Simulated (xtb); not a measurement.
**GFN0-xTB run of C2H9GeOSi− (SMILES CC[O][GeH-][SiH3])**

What is the energy change on altering one bond length of C2H9GeOSi− at GFN0-xTB? 

Program for the calculation: xtb 6.7.1.

## (1) The structure to begin with

C2H9GeOSi− has 14 atoms, charge -1, and is taken as a singlet. As SMILES, `CC[O][GeH-][SiH3]`. The shape comes from GFN2-xTB, which is rough for such elements, and wasn't checked as a minimum. This is one conformer, not always the lowest.

Bond lengths: C1–C2 1.533 Å, C2–O3 1.366 Å, O3–Ge4 1.960 Å, Ge4–Si5 2.398 Å, C1–H6 1.090 Å, C1–H7 1.088 Å, C1–H8 1.088 Å, C2–H9 1.111 Å, C2–H10 1.109 Å, Ge4–H11 1.677 Å, Si5–H12 1.491 Å, Si5–H13 1.483 Å, Si5–H14 1.496 Å. Some angles: C1–C2–O3 110.4°, C2–O3–Ge4 116.4°, O3–Ge4–Si5 96.8°, C1–C2–H9 108.0°, C1–C2–H10 108.3°, O3–C2–H9 112.1°, O3–C2–H10 111.8°, C2–C1–H6 110.8°, C2–C1–H7 109.5°, C2–C1–H8 109.6°.

## (2) Energy and gradient at GFN0-xTB

Input file .CHRG:

```
-1
```

Input file .UHF:

```
0
```

Input file coord:

```
$coord angs
    -0.9708600     2.2346300     0.4509100  C
    -0.4336300     1.0497000    -0.3592300  C
    -1.1515300    -0.0794100    -0.0860300  O
    -0.6549300    -1.6904700    -1.0855500  Ge
     1.4440000    -2.0678000     0.0104700  Si
    -0.4112700     3.1431700     0.2266000  H
    -0.8884900     2.0144300     1.5130100  H
    -2.0218700     2.3915700     0.2153500  H
    -0.4774700     1.3222000    -1.4358000  H
     0.6416000     0.9230100    -0.1182700  H
    -1.4386900    -2.6623200     0.0338200  H
     2.0880700    -3.3459300    -0.4069700  H
     1.7476700    -2.1028600     1.4616200  H
     2.5274000    -1.1299200    -0.4199400  H
$end
```

On the command line:

```console
$ xtb --gfn0 --json --grad -- coord > xtb.out 2> xtb.err
```

The program printed:

```text
* xtb version 6.7.1
[...]
[WARNING] Please study the warnings concerning your input carefully
-1- prog_main_parseArguments: The use of '--gfn0' is discouraged, please use '--gfn 0' next time
########################################################################
[...]
          :  # basis functions                  50          :
[...]
          :  # electrons                        32          :
[...]
 Zeroth order Hamiltonian       ...        0 min,  0.001 sec ( 12.599%)
[...]
         ::                     SUMMARY                     ::
         :::::::::::::::::::::::::::::::::::::::::::::::::::::
         :: total energy             -17.816754252261 Eh    ::
         :: gradient norm              0.056058020832 Eh/a0 ::
         :: HOMO-LUMO gap              2.829758803286 eV    ::
         ::.................................................::
         :: H0 energy                -16.720623765584 Eh    ::
         :: repulsion energy           0.147425892099 Eh    ::
         :: electrostat energy        -1.227380611438 Eh    ::
         :: -> Gsolv                   0.000000000000 Eh    ::
         ::    -> Gsasa                0.000000000000 Eh    ::
         ::    -> Gshift               0.000000000000 Eh    ::
         :: dispersion energy         -0.004455832868 Eh    ::
         :: short-range corr.         -0.011719934470 Eh    ::
         :: add. restraining           0.000000000000 Eh    ::
         :: total charge              -1.000000000000 e     ::
         :::::::::::::::::::::::::::::::::::::::::::::::::::::
[...]
        16        2.0000           -0.3714041             -10.1064 (HOMO)
        17                         -0.2674124              -7.2767 (LUMO)
[...]
     #   Z          covCN         q      C6AA      α(0)
     1   6          3.749    -0.372    31.913     8.153
     2   6          3.712     0.233    19.133     6.323
     3   8          1.591    -0.653    26.306     6.935
     4  32          2.529     0.420   227.477    29.372
     5  14          3.647     0.342   143.244    22.148
     6   1          0.924    -0.009     3.217     2.805
     7   1          0.925     0.041     2.431     2.438
     8   1          0.925     0.033     2.543     2.494
     9   1          0.921    -0.091     5.255     3.585
    10   1          0.922    -0.064     4.456     3.301
    11   1          0.833    -0.223    12.819     5.615
    12   1          0.910    -0.246    14.998     6.058
    13   1          0.912    -0.201    10.931     5.172
    14   1          0.908    -0.212    11.794     5.372
[...]
     #   Z sym  total        # sym  WBO       # sym  WBO       # sym  WBO
 ---------------------------------------------------------------------------
     1   6      3.981 --     2      1.007     6      0.983     7      0.981
                             8      0.980
     2   6      3.955 --     1      1.007     3      1.006     9      0.951
                            10      0.946
     3   8      2.045 --     2      1.006     4      0.903
     4  32      3.220 --     5      1.169     3      0.903    11      0.886
     5  14      3.835 --     4      1.169    13      0.853    12      0.846
                            14      0.846
     6   1      0.979 --     1      0.983
     7   1      0.986 --     1      0.981
     8   1      0.985 --     1      0.980
     9   1      0.991 --     2      0.951
    10   1      0.990 --     2      0.946
[...]
          | TOTAL ENERGY              -17.816754252261 Eh   |
          | GRADIENT NORM               0.056058020832 Eh/α |
          | HOMO-LUMO GAP               2.829758803286 eV   |
           -------------------------------------------------
[...]
```

Standard error:

```text
normal termination of xtb
```

It took 0.03 s on 1 thread of Arm Neoverse N1, shared host.

## (3) The distorted shape at the same level

Input file struc.tmol:

```
$coord
     -0.649782327953      5.692068626425     -0.840151448021  c
      0.365435237980      3.452875449572     -2.371094170626  c
     -0.991199146889      1.319166784996     -1.854820993378  o
     -0.052761153400     -1.725295385344     -3.743640049464  ge
      3.913641701361     -2.438345743949     -1.672462422351  si
      0.407689514127      7.408960399692     -1.264035915036  h
     -0.494125587067      5.275950933782      1.166926668944  h
     -2.635903382196      5.988642244424     -1.285295333938  h
      0.282589644677      3.967825818533     -4.405516624614  h
      2.397325458961      3.213466046843     -1.915745763636  h
     -2.718730078238     -5.031055656114      0.063910537535  h
      5.130757606449     -4.853661395617     -2.461309695815  h
      4.487494833626     -2.504599541878      1.069813643399  h
      5.960970984781     -0.666009406185     -2.485819443652  h
$end
```

On the command line:

```console
$ xtb struc.tmol -c -1 --uhf 0 --gfn 0 --grad -P 1 | tee xtb.out
```

The program printed (excerpt; [...] marks lines left out):

```text
* xtb version 6.7.1
[...]
          :  # basis functions                  50          :
[...]
          :  # electrons                        32          :
[...]
 Zeroth order Hamiltonian       ...        0 min,  0.001 sec ( 13.092%)
[...]
         ::                     SUMMARY                     ::
         :::::::::::::::::::::::::::::::::::::::::::::::::::::
         :: total energy             -17.763929922981 Eh    ::
         :: gradient norm              0.060424538725 Eh/a0 ::
         :: HOMO-LUMO gap              1.236044984647 eV    ::
         ::.................................................::
         :: H0 energy                -16.666260596640 Eh    ::
         :: repulsion energy           0.145364604594 Eh    ::
         :: electrostat energy        -1.226597161710 Eh    ::
         :: -> Gsolv                   0.000000000000 Eh    ::
         ::    -> Gsasa                0.000000000000 Eh    ::
         ::    -> Gshift               0.000000000000 Eh    ::
         :: dispersion energy         -0.004716834756 Eh    ::
         :: short-range corr.         -0.011719934470 Eh    ::
         :: add. restraining           0.000000000000 Eh    ::
         :: total charge              -1.000000000000 e     ::
         :::::::::::::::::::::::::::::::::::::::::::::::::::::
[...]
        16        2.0000           -0.3751590             -10.2086 (HOMO)
        17                         -0.3297351              -8.9726 (LUMO)
[...]
          | TOTAL ENERGY              -17.763929922981 Eh   |
          | GRADIENT NORM               0.060424538725 Eh/α |
          | HOMO-LUMO GAP               1.236044984647 eV   |
           -------------------------------------------------
[...]
```

Standard error:

```text
normal termination of xtb
```

Wall time 0.03 s (1 thread of Arm Neoverse N1, shared host).

## (4) What came out

Level: GFN0-xTB.

| quantity | value |
| --- | --- |
| first shape: total energy | -17.81675 Eh |
| first shape: HOMO energy | -10.11 eV |
| first shape: LUMO energy | -7.28 eV |
| first shape: HOMO–LUMO gap | 2.83 eV |
| first shape: dispersion energy | -11.70 kJ/mol |
| first shape: largest force on an atom | 1.858 eV/Å |
| first shape: mean polarisability (D4 model) | 109.8 bohr³ |
| distorted shape: total energy | -17.76393 Eh |
| distorted shape: HOMO energy | -10.21 eV |
| distorted shape: LUMO energy | -8.97 eV |
| distorted shape: HOMO–LUMO gap | 1.24 eV |
| distorted shape: dispersion energy | -12.38 kJ/mol |
| distorted shape: largest force on an atom | 1.888 eV/Å |
| distorted shape: mean polarisability (D4 model) | 118.5 bohr³ |
| energy change with the Ge4–H11 bond stretched from 1.677 to 3.018 Å | 1.437 eV |

What this shows: With the Ge4–H11 bond stretched from 1.677 to 3.018 Å the energy rises by 1.44 eV (33 kcal/mol). The first shape isn't relaxed at this level, so the change isn't measured from a minimum. The largest force (first shape) is 1.86 eV/Å: the shape isn't a stationary point for this species at this level.
